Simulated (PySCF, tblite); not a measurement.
# C₄H₁₃BN₂: changes of charge, electronic excitations

What do calculations give for the changes of charge, electronic excitations of C₄H₁₃BN₂ (`CN(C)BN(C)C`)?

Programs: tblite 0.8.0 and PySCF 2.14.0, with routines of our own; each step states its level. All values are computed. Atoms count from 0.

## Step 1: The starting structure

20 atoms, charge 0, multiplicity 1; geometry from: start built from the parent or by distance geometry.

## Step 2: Geometry optimisation with GFN2-xTB

What the job is given:

```
{"job": {"kind": "relax", "xc": "GFN2-xTB", "basis": "xTB"}, "charge": 0, "multiplicity": 1}
C      2.014200    -1.103000     0.785500
N      1.054900    -0.389000    -0.126400
C      1.811500     0.542800    -0.953600
B      0.013800     0.373400     0.710200
N     -1.493600     0.061800     0.596100
C     -1.746600    -1.069600    -0.328200
C     -2.174400     1.271200     0.072200
H      2.558000    -0.376900     1.455300
H      1.458900    -1.838500     1.420000
H      2.728500    -1.673800     0.197700
H      2.523100     0.001300    -1.593100
H      1.082700     1.057100    -1.650000
H      2.325000     1.316600    -0.336800
H      0.375300     1.198700     1.476100
H     -2.831600    -1.269600    -0.366900
H     -1.244500    -1.982200     0.088700
H     -1.366800    -0.850500    -1.346500
H     -3.271400     1.066600     0.006300
H     -1.796700     1.569000    -0.912600
H     -2.030600     2.115900     0.799900
```

Launch:

```
> OMP_NUM_THREADS=1 python redox_run.py task.json out
```

The driver reads the jobs from task.json and runs them one after another.

The program printed:

```text
step      E/eV     max force
  0    -605.71523    3.294
  1    -606.02530    2.257
  2    -606.20892    1.254
  3    -606.26800    0.612
  4    -606.32204    0.641
  5    -606.35907    0.651
  6    -606.43667    0.760
  7    -606.47933    0.597
  8    -606.51349    0.449
  9    -606.54221    0.384
 10    -606.56675    0.426
 11    -606.59047    0.369
 12    -606.61053    0.321
 13    -606.62503    0.363
 14    -606.63774    0.303
 15    -606.64915    0.299
 16    -606.65796    0.194
 17    -606.66549    0.254
 18    -606.67309    0.241
 19    -606.68071    0.183
 20    -606.68697    0.153
 21    -606.69189    0.187
 22    -606.69759    0.281
 23    -606.70637    0.322
 24    -606.71909    0.279
 25    -606.73586    0.323
 26    -606.75653    0.421
 27    -606.78065    0.422
 28    -606.80689    0.389
 29    -606.83197    0.349
 30    -606.85158    0.335
 31    -606.86696    0.324
 32    -606.87943    0.336
 33    -606.88190    0.493
 34    -606.89752    0.321
 35    -606.90441    0.264
 36    -606.91473    0.305
 37    -606.92587    0.322
 38    -606.94416    0.304
 39    -606.95652    0.238
 40    -606.96597    0.249
 41    -606.97366    0.340
 42    -606.98597    0.275
 43    -607.00687    0.161
 44    -607.01224    0.143
 45    -607.01590    0.140
 46    -607.01791    0.120
 47    -607.02012    0.097
 48    -607.02201    0.094
 49    -607.02391    0.096
 50    -607.02599    0.123
 51    -607.02900    0.138
 52    -607.03378    0.180
 53    -607.04114    0.214
 54    -607.05178    0.296
 55    -607.06500    0.342
 56    -607.08277    0.308
 57    -607.09984    0.321
 58    -607.11509    0.279
 59    -607.12514    0.326
 60    -607.13566    0.247
 61    -607.15202    0.260
 62    -607.16730    0.292
 63    -607.18197    0.261
 64    -607.19124    0.233
 65    -607.19969    0.203
 66    -607.20745    0.183
 67    -607.21726    0.188
 68    -607.22496    0.176
 69    -607.23318    0.178
 70    -607.24250    0.180
 71    -607.25095    0.179
 72    -607.25816    0.168
 73    -607.26422    0.153
 74    -607.27009    0.160
 75    -607.27474    0.169
 76    -607.27796    0.116
 77    -607.28032    0.105
 78    -607.28265    0.092
 79    -607.28518    0.099
 80    -607.28830    0.171
 81    -607.29267    0.212
 82    -607.29913    0.224
 83    -607.30700    0.176
 84    -607.31491    0.185
 85    -607.32062    0.172
 86    -607.32494    0.148
 87    -607.32848    0.142
 88    -607.33172    0.108
 89    -607.33377    0.110
 90    -607.33554    0.115
 91    -607.33740    0.079
 92    -607.33921    0.083
 93    -607.34053    0.082
 94    -607.34193    0.109
 95    -607.34313    0.116
 96    -607.34443    0.104
 97    -607.34651    0.125
 98    -607.34918    0.127
 99    -607.35224    0.122
100    -607.35498    0.139
101    -607.35767    0.123
102    -607.35953    0.114
103    -607.36124    0.081
104    -607.36202    0.063
105    -607.36272    0.050
106    -607.36327    0.048
107    -607.36375    0.044
108    -607.36414    0.041
109    -607.36456    0.048
110    -607.36501    0.049
111    -607.36546    0.049
112    -607.36588    0.041
113    -607.36627    0.042
114    -607.36662    0.039
115    -607.36690    0.033
116    -607.36714    0.031
117    -607.36737    0.031
118    -607.36758    0.024
119    -607.36772    0.023
120    -607.36780    0.017
121    -607.36788    0.018
122    -607.36800    0.025
123    -607.36819    0.034
124    -607.36843    0.031
125    -607.36867    0.035
126    -607.36889    0.038
127    -607.36911    0.033
128    -607.36937    0.039
129    -607.36963    0.037
130    -607.36987    0.040
131    -607.37004    0.030
132    -607.37016    0.029
133    -607.37025    0.018
134    -607.37032    0.013
135    -607.37036    0.009
```

Step by step: (not every step is listed)

```
step  energy from step 0 (eV)  largest force (eV/Å)
   0                   0.0000                3.2939
   1                  -0.3101                2.2574
   2                  -0.4937                1.2537
   3                  -0.5528                0.6119
   4                  -0.6068                0.6414
   5                  -0.6438                0.6514
   6                  -0.7214                0.7602
   7                  -0.7641                0.5972
   8                  -0.7983                0.4491
  20                  -0.9717                0.1526
  32                  -1.1642                0.3363
  44                  -1.2970                0.1430
  56                  -1.3675                0.3085
  68                  -1.5097                0.1763
  80                  -1.5731                0.1706
  92                  -1.6240                0.0833
 104                  -1.6468                0.0629
 116                  -1.6519                0.0309
 128                  -1.6541                0.0389
 130                  -1.6546                0.0397
 131                  -1.6548                0.0299
 132                  -1.6549                0.0289
 133                  -1.6550                0.0184
 134                  -1.6551                0.0126
 135                  -1.6551                0.0091
```

Distances of close pairs at the start and the end, largest changes first:

```
  bond  before (Å)  after (Å)  change (Å)
 B3–N4       1.543      1.410      -0.134
 N1–B3       1.538      1.410      -0.128
 C0–N1       1.504      1.444      -0.060
C2–H11       1.132      1.085      -0.046
 N4–C6       1.483      1.444      -0.039
 N4–C5       1.483      1.443      -0.039
C6–H19       1.124      1.086      -0.038
C5–H15       1.122      1.085      -0.037
```

The end geometry stands in the next job.

## Step 3: Harmonic vibrations with GFN2-xTB

What the job is given:

```
{"job": {"kind": "ir", "xc": "GFN2-xTB", "basis": "xTB"}, "charge": 0, "multiplicity": 1}
C      2.290666    -0.421900     1.261598
N      1.222317    -0.150462     0.328824
C      1.667282    -0.308321    -1.035231
B     -0.056222     0.237931     0.778942
N     -1.246763     0.264317     0.024283
C     -1.499906    -0.372241    -1.246271
C     -2.422467     0.951779     0.504346
H      3.150351     0.233552     1.074328
H      1.946213    -0.263422     2.279376
H      2.632267    -1.460137     1.169292
H      1.764703    -1.364871    -1.319783
H      0.984553     0.185604    -1.719187
H      2.653892     0.154816    -1.152796
H     -0.137491     0.574594     1.904442
H     -2.475427    -0.871718    -1.215983
H     -0.746604    -1.125421    -1.453943
H     -1.526753     0.351900    -2.071931
H     -3.264551     0.256831     0.615649
H     -2.725903     1.736712    -0.199466
H     -2.220455     1.411815     1.467440
```

The program printed:

```text
mode    cm-1     km/mol
  1      72.5      0.00
  2     123.5      3.30
  3     156.6      0.23
  4     179.4      0.06
  5     179.8      1.65
  6     196.9      0.32
  7     271.1      0.50
  8     299.9      6.64
  9     301.6      1.89
 10     340.4     10.05
 11     381.6      0.02
 12     462.8      1.66
 13     540.9      0.95
 14     766.0     88.54
 15     829.7      3.37
 16     911.6      1.73
 17    1047.7      0.53
 18    1055.6      5.58
 19    1075.5     29.88
 20    1078.7      3.64
 21    1096.8      1.72
 22    1100.3      0.37
 23    1129.8     14.96
 24    1130.8      0.76
 25    1171.6     89.96
 26    1228.2     41.88
 27    1230.6     50.42
 28    1355.7     18.29
 29    1402.8    117.76
 30    1416.1     73.41
 31    1417.1      3.44
 32    1427.9      0.01
 33    1462.7    213.93
 34    1478.9    116.81
 35    1484.9      0.93
 36    1488.0     13.22
 37    1498.8      8.60
 38    1501.7      3.48
 39    1511.4      1.01
 40    1516.5      0.09
 41    1526.3    150.30
 42    2551.8    204.20
 43    2874.4     67.36
 44    2874.8     85.33
 45    2884.3     45.60
 46    2887.2     89.27
 47    2916.3     82.72
 48    2918.5     43.28
 49    2927.0    177.91
 50    2929.6     53.58
 51    3047.2     23.81
 52    3049.0     38.79
 53    3060.1     27.95
 54    3060.7     22.04
ZPE 459.543  H(298)-E 487.465  G(298)-E 373.473 kJ/mol  S 382.33 J/(mol K)
```

The strongest bands and the atoms that carry them (share of the mass-weighted mode):

```
cm⁻¹  km/mol                                   atoms
1172    90.0                       B3 14 %, H13 14 %
1403   117.8  H15 13 %, H11 13 %, H14 12 %, H12 12 %
1463   213.9             B3 17 %, H16 12 %, H10 11 %
1479   116.8  H15 17 %, H11 17 %, H14 14 %, H12 14 %
1526   150.3  H14 12 %, H12 12 %, H10 11 %, H16 11 %
2552   204.2                                H13 92 %
2887    89.3                        H7 48 %, H9 40 %
2927   177.9                      H14 57 %, H12 18 %
```

## Step 4: Optimising the geometry at PBE0-D3(BJ)/def2-SVP

Settings changed since step 3:

```diff
@@ -1,2 +1,2 @@
-{"job": {"kind": "ir", "xc": "GFN2-xTB", "basis": "xTB"}, "charge": 0, "multiplicity": 1}
+{"job": {"xc": "PBE0", "basis": "def2-SVP", "d3": "d3bj", "grid": 1, "kind": "geom"}, "charge": 0, "multiplicity": 1}
 C      2.290666    -0.421900     1.261598
```

The program printed:

```text
step   0  E = -294.09417533  max force = 0.017261
step   1  E = -294.09642532  max force = 0.002399
step   2  E = -294.09648584  max force = 0.000340
step   3  E = -294.09649177  max force = 0.000161
optimisation converged
```

Wall time 58 s (1 thread of Intel Xeon Platinum 8259CL at 2.50GHz, shared host); peak memory 0.69 GiB.

Along the way:

```
step  energy from step 0 (eV)  largest force component (eV/Å)
   0                   0.0000                          0.8876
   1                  -0.0612                          0.1234
   2                  -0.0629                          0.0175
   3                  -0.0630                          0.0083
```

Distances of close pairs at the start and the end, largest changes first:

```
  bond  before (Å)  after (Å)  change (Å)
B3–H13       1.178      1.215      +0.037
 B3–N4       1.410      1.422      +0.012
 N1–B3       1.410      1.422      +0.012
 C0–H8       1.086      1.098      +0.012
C6–H19       1.086      1.098      +0.011
C2–H11       1.085      1.096      +0.011
C5–H15       1.085      1.096      +0.011
 C0–H9       1.097      1.107      +0.010
```

The final coordinates are the input of the step that follows.

```
                         at the end point                value
  point group (found at 0.08 Å tolerance)                   C2
rotational constants (GHz, main isotopes)  4.784, 1.536, 1.237
                        dipole moment (D)                 1.16
```

## Step 5: Harmonic vibrations (C₄H₁₃BN₂): PBE0-D3(BJ)/def2-SVP

What the job is given:

```
{"job": {"xc": "PBE0", "basis": "def2-SVP", "d3": "d3bj", "grid": 2, "kind": "hessian"}, "charge": 0, "multiplicity": 1}
C      2.265285    -0.457607     1.286090
N      1.231397    -0.172909     0.323867
C      1.676262    -0.297987    -1.039455
B     -0.058226     0.232694     0.763909
N     -1.255583     0.276064    -0.001626
C     -1.501366    -0.388084    -1.254780
C     -2.402282     0.993692     0.494024
H      3.161239     0.170268     1.116835
H      1.897264    -0.267438     2.302608
H      2.595914    -1.513113     1.238022
H      1.813915    -1.350263    -1.358117
H      0.974843     0.182145    -1.732089
H      2.653812     0.202888    -1.166344
H     -0.146569     0.581358     1.924020
H     -2.468525    -0.922693    -1.216906
H     -0.727502    -1.134949    -1.468070
H     -1.556668     0.309798    -2.113637
H     -3.287028     0.334117     0.582756
H     -2.686883     1.829498    -0.173812
H     -2.184584     1.414583     1.484124
```

The program printed:

```text
coarse grid: 15616 points
cycle   1  E = -294.0258854603  dE =  5.084e-01  |g| = 3.427e-01  |ddm| = 4.257e+00
cycle   2  E = -294.0259753064  dE = -8.985e-05  |g| = 3.640e-01  |ddm| = 9.221e-01
cycle   3  E = -294.0601142619  dE = -3.414e-02  |g| = 6.358e-02  |ddm| = 4.886e-01
cycle   4  E = -294.0608580758  dE = -7.438e-04  |g| = 2.273e-02  |ddm| = 6.291e-02
cycle   5  E = -294.0609760765  dE = -1.180e-04  |g| = 2.901e-03  |ddm| = 2.092e-02
cycle   6  E = -294.0609778367  dE = -1.760e-06  |g| = 8.509e-04  |ddm| = 3.155e-03
final grid: 147864 points
cycle   7  E = -294.0965537923  dE = -3.903e-05  |g| = 9.530e-03  |ddm| = 3.307e-02
cycle   8  E = -294.0965441415  dE =  9.651e-06  |g| = 1.151e-02  |ddm| = 2.126e-02
cycle   9  E = -294.0965775408  dE = -3.340e-05  |g| = 1.152e-03  |ddm| = 1.182e-02
cycle  10  E = -294.0965778243  dE = -2.834e-07  |g| = 1.796e-04  |ddm| = 9.467e-04
cycle  11  E = -294.0965778304  dE = -6.110e-09  |g| = 5.176e-05  |ddm| = 1.850e-04
cycle  12  E = -294.0965778310  dE = -6.511e-10  |g| = 1.423e-05  |ddm| = 7.532e-05
cycle  13  E = -294.0965778311  dE = -4.968e-11  |g| = 4.658e-06  |ddm| = 1.887e-05
converged SCF energy = -294.0965778311

mode    cm-1
  1      75.0
  2     122.8
  3     165.5
  4     181.2
  5     196.0
  6     226.4
  7     274.2
  8     291.4
  9     309.6
 10     368.5
 11     371.7
 12     452.3
 13     552.9
 14     852.9
 15     867.5
 16     917.7
 17    1080.9
 18    1083.0
 19    1087.9
 20    1092.7
 21    1116.7
 22    1121.4
 23    1167.2
 24    1169.3
 25    1191.2
 26    1290.6
 27    1300.0
 28    1396.9
 29    1420.2
 30    1427.1
 31    1436.6
 32    1451.0
 33    1455.9
 34    1457.9
 35    1458.4
 36    1471.3
 37    1474.1
 38    1478.4
 39    1479.7
 40    1511.3
 41    1584.0
 42    2563.0
 43    2995.0
 44    2995.4
 45    2999.9
 46    3005.0
 47    3054.7
 48    3055.6
 49    3063.3
 50    3064.0
 51    3170.2
 52    3170.6
 53    3176.8
 54    3185.1
ZPE 472.092  H(298)-E 499.544  G(298)-E 386.510 kJ/mol  S 379.12 J/(mol K)
```

Wall time 15 min (1 thread of Intel Xeon Platinum 8259CL at 2.50GHz, shared host); peak memory 2.4 GiB.

Zero-point energy 472.09 kJ/mol (xTB gave 459.54).

## Step 6: Single point (C₄H₁₃BN₂): wB97X-D3(BJ)/ma-def2-TZVP

Geometry: PBE0-D3(BJ)/def2-SVP.

Settings changed since step 5:

```diff
@@ -1,2 +1,2 @@
-{"job": {"xc": "PBE0", "basis": "def2-SVP", "d3": "d3bj", "grid": 2, "kind": "hessian"}, "charge": 0, "multiplicity": 1}
+{"job": {"kind": "sp", "xc": "wB97X", "basis": "ma-def2-TZVP", "d3": "d3bj", "grid": 2}, "charge": 0, "multiplicity": 1}
 C      2.265285    -0.457607     1.286090
```

The program printed:

```text
coarse grid: 15616 points
cycle   1  E = -294.9140283590  dE =  9.011e-01  |g| = 3.160e-01  |ddm| = 2.927e+00
cycle   2  E = -294.9346673358  dE = -2.064e-02  |g| = 2.022e-01  |ddm| = 4.359e-01
cycle   3  E = -294.9423362959  dE = -7.669e-03  |g| = 6.091e-02  |ddm| = 1.878e-01
cycle   4  E = -294.9431619334  dE = -8.256e-04  |g| = 1.087e-02  |ddm| = 6.169e-02
cycle   5  E = -294.9431913622  dE = -2.943e-05  |g| = 3.016e-03  |ddm| = 1.378e-02
cycle   6  E = -294.9431941745  dE = -2.812e-06  |g| = 6.596e-04  |ddm| = 4.987e-03
final grid: 147864 points
cycle   7  E = -294.9195854846  dE = -7.138e-05  |g| = 3.146e-03  |ddm| = 7.746e-02
cycle   8  E = -294.9195873042  dE = -1.820e-06  |g| = 1.707e-03  |ddm| = 9.341e-03
cycle   9  E = -294.9195879471  dE = -6.429e-07  |g| = 3.423e-04  |ddm| = 1.659e-03
cycle  10  E = -294.9195879824  dE = -3.532e-08  |g| = 1.505e-04  |ddm| = 8.321e-04
cycle  11  E = -294.9195879871  dE = -4.694e-09  |g| = 2.954e-05  |ddm| = 1.486e-04
converged SCF energy = -294.9195879871
```

Run time: 39 s. Hardware: 1 thread of Intel Xeon Platinum 8259CL at 2.50GHz, shared host; peak memory 1.5 GiB.

## Step 7: Single point (C4H13BN2+ (doublet)): wB97X-D3(BJ)/ma-def2-TZVP

Geometry: PBE0-D3(BJ)/def2-SVP, that of another charge or spin state.

Settings changed since step 6:

```diff
@@ -1,2 +1,2 @@
-{"job": {"kind": "sp", "xc": "wB97X", "basis": "ma-def2-TZVP", "d3": "d3bj", "grid": 2}, "charge": 0, "multiplicity": 1}
+{"job": {"kind": "sp", "xc": "wB97X", "basis": "ma-def2-TZVP", "d3": "d3bj", "grid": 2}, "charge": 1, "multiplicity": 2}
 C      2.265285    -0.457607     1.286090
```

The program printed:

```text
final grid: 147864 points
cycle   1  E = -294.5929193183  dE = -1.519e-02  |g| = 2.824e-01  |ddm| = 5.002e-01
cycle   2  E = -294.5963977449  dE = -3.478e-03  |g| = 2.788e-01  |ddm| = 3.004e-01
cycle   3  E = -294.6277642677  dE = -3.137e-02  |g| = 1.539e-02  |ddm| = 1.551e-01
cycle   4  E = -294.6281505858  dE = -3.863e-04  |g| = 9.232e-03  |ddm| = 2.347e-02
cycle   5  E = -294.6283507826  dE = -2.002e-04  |g| = 2.688e-03  |ddm| = 2.067e-02
cycle   6  E = -294.6283706132  dE = -1.983e-05  |g| = 9.349e-04  |ddm| = 7.455e-03
cycle   7  E = -294.6283715321  dE = -9.189e-07  |g| = 2.813e-04  |ddm| = 1.389e-03
cycle   8  E = -294.6283717021  dE = -1.700e-07  |g| = 1.044e-04  |ddm| = 8.077e-04
cycle   9  E = -294.6283717245  dE = -2.234e-08  |g| = 7.838e-05  |ddm| = 2.159e-04
cycle  10  E = -294.6283717319  dE = -7.403e-09  |g| = 2.952e-05  |ddm| = 1.031e-04
converged SCF energy = -294.6283717319
```

Wall time 71 s (1 thread of Intel Xeon Platinum 8259CL at 2.50GHz, shared host); peak memory 1.7 GiB.

(Part 1 of 3 ends here.)
